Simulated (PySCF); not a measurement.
# C3H9GeOSi: the cost of one run

Computed with PySCF 2.14.0 and routines of our own; the level stands in each step. Atoms count from 0.

### 1 The starting structure

15 atoms, charge 0, multiplicity 2; geometry from: GFN2-xTB.

### 2 Open-shell or spin-flip excitations: unrestricted TDA BHandHLYP/def2-SVPD

The job: settings as JSON, then the geometry in Å.

```
{"job": {"kind": "uabs", "xc": "BHandHLYP", "basis": "def2-SVPD", "nstates": 10, "tda": true}, "charge": 0, "multiplicity": 2}
C     -2.041716    -1.267977    -0.076655
C     -1.258781    -0.340177    -0.585517
C     -1.417107     1.130389    -0.461638
Ge     0.404000    -1.023958    -1.611329
O      1.695344    -0.403235    -0.548687
Si     2.612805     0.616612     0.298187
H     -2.905325    -1.033140     0.533008
H     -1.847797    -2.317706    -0.242355
H     -2.238813     1.387133     0.206920
H     -1.611144     1.568067    -1.441866
H     -0.494535     1.567207    -0.078383
H      0.515237    -2.572427    -1.115403
H      3.831957    -0.113504     0.634959
H      2.894369     1.795061    -0.529679
H      1.857094     1.015643     1.490870
```

With the program's defaults for keys left out, this is: unrestricted TDA BHandHLYP/def2-SVPD, vertical, gas phase, core orbitals frozen in the response.

The run is started by

```
> OMP_NUM_THREADS=1 python excited_run.py task.json out
```

The driver reads the jobs from task.json and runs them one after another.

Q: Estimate the wall time and peak memory of this first job on 1 thread of Arm Neoverse V2, shared host.

About 85 s, with a peak of 0.79 GiB.
